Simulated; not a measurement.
# PBE0/STO-3G run of GeTe (SMILES [Ge][Te])

What is the energy change on altering one bond length of GeTe at PBE0/STO-3G? 

Program for the calculation: unnamed code.

73 further runs of the same task are left out: 41 that didn't finish, 32 set aside as unsound or not needed.

## 1. Starting point

The species is GeTe (2 atoms), meant as a singlet with charge 0. SMILES: `[Ge][Te]`. Geometry: the measured bond length.

Bond lengths: Ge1–Te2 2.340 Å.

## 2. A single-point energy at PBE0/STO-3G

File molecule.yaml:

```yaml
basis:
  gaussian: {orbitals: STO-3G}
crystal:
  periodic: [false, false, false]
  atoms:
    - symbol: Ge
      position_ang: [0.000000, 0.000000, 0.000000]
    - symbol: Te
      position_ang: [0.000000, 0.000000, 2.340165]
hamiltonian: {xc: pbe0}
accuracy: high
```

Started as:

```
$ dft run molecule.yaml --threads 1 --pin off --max-ram 2610MiB --events-out events.jsonl --progress --plain --runs-dir runs
```

Output:

```text
Warning: RAYON_NUM_THREADS=1 ignored (pool sized by the plan → 1); use --threads N
Functional definition: PBE0
  name "PBE0"
  parameter a = 0.25
  parameter kappa = 0.804
  parameter beta = 0.06672455060314922
  exchange = (1 - a)*pbe_x(kappa = kappa, mu = beta*pi^2/3) + a*exact_x
  correlation = pbe_c(beta = beta)
564 factors; integrals over basis functions are off by at most 4.8e-9 eV
mean field evaluation 1: about -234063.0127 eV, gradient 2.5e1 eV
mean field evaluation 2: about -234029.0663 eV, gradient 7.9e1 eV
mean field evaluation 4: about -234066.7428 eV, gradient 6.1e-1 eV
mean field evaluation 8: about -234066.7522 eV, gradient 9.2e-3 eV
mean field evaluation 16: about -234066.7522 eV, gradient 1.1e-7 eV
mean field -234066.75221125 eV, -8601.7944876205 hartree, gradient 1.6e-8 eV, S^2 0.000000; 0 other end points of the search recorded, 0 dependent functions left out
reference -234066.75221254 eV, -8601.7944876678 hartree; 42, 42 occupied and 3, 3 virtual orbitals, 564 factors
Total energy: -234066.75221254 eV, -8601.7944876678 hartree
```

Wall time 2 s (1 thread of Arm Neoverse V1, shared host); peak memory 0.13 GiB.

## 3. The distorted shape

File job.yaml:

```yaml
crystal:
  periodic: [false, false, false]
  atoms:
    - {symbol: Ge, position_ang: [0.000000, 0.000000, -0.585035]}
    - {symbol: Te, position_ang: [0.000000, 0.000000, 2.340165]}
basis:
  gaussian: {orbitals: STO-3G}
total_charge: 0
hamiltonian: {xc: pbe0}
accuracy: high
```

Started as:

```
$ dft run job.yaml --threads 1 --pin off --max-ram 2610MiB --events-out events.jsonl --progress --plain --runs-dir runs
```

Output:

```text
Warning: RAYON_NUM_THREADS=1 ignored (pool sized by the plan → 1); use --threads N
Functional definition: PBE0
  name "PBE0"
  parameter a = 0.25
  parameter kappa = 0.804
  parameter beta = 0.06672455060314922
  exchange = (1 - a)*pbe_x(kappa = kappa, mu = beta*pi^2/3) + a*exact_x
  correlation = pbe_c(beta = beta)
546 factors; integrals over basis functions are off by at most 5.3e-9 eV
mean field evaluation 1: about -234055.7696 eV, gradient 2.6e1 eV
mean field evaluation 2: about -233971.1971 eV, gradient 6.5e1 eV
mean field evaluation 4: about -234057.1778 eV, gradient 2.5e1 eV
mean field evaluation 8: about -234058.2638 eV, gradient 2.4e1 eV
mean field evaluation 16: about -234063.8518 eV, gradient 6.4e-8 eV
mean field -234063.85177640 eV, -8601.6878986056 hartree, gradient 6.4e-8 eV, S^2 0.000000; 3 other end points of the search recorded, 0 dependent functions left out
reference -234063.85177775 eV, -8601.6878986551 hartree; 42, 42 occupied and 3, 3 virtual orbitals, 546 factors
Total energy: -234063.85177775 eV, -8601.6878986551 hartree
```

Wall time 2.7 s (1 thread of Arm Neoverse V1, shared host); peak memory 0.12 GiB.

## 4. What came out

Level: PBE0/STO-3G.

| quantity | value |
| --- | --- |
| first shape: total energy | -8601.79449 Eh |
| distorted shape: total energy | -8601.68790 Eh |
| energy change with the Ge1–Te2 bond stretched from 2.340 to 2.925 Å | 2.900 eV |

**Reading.** With the Ge1–Te2 bond stretched from 2.340 to 2.925 Å the energy rises by 2.90 eV (67 kcal/mol). The first shape isn't relaxed at this level, so the change isn't measured from a minimum. The minimal basis adds a large error of its own. Relativity is left out (first shape) although the molecule holds a heavy atom. Relativity is left out (distorted shape) although the molecule holds a heavy atom.
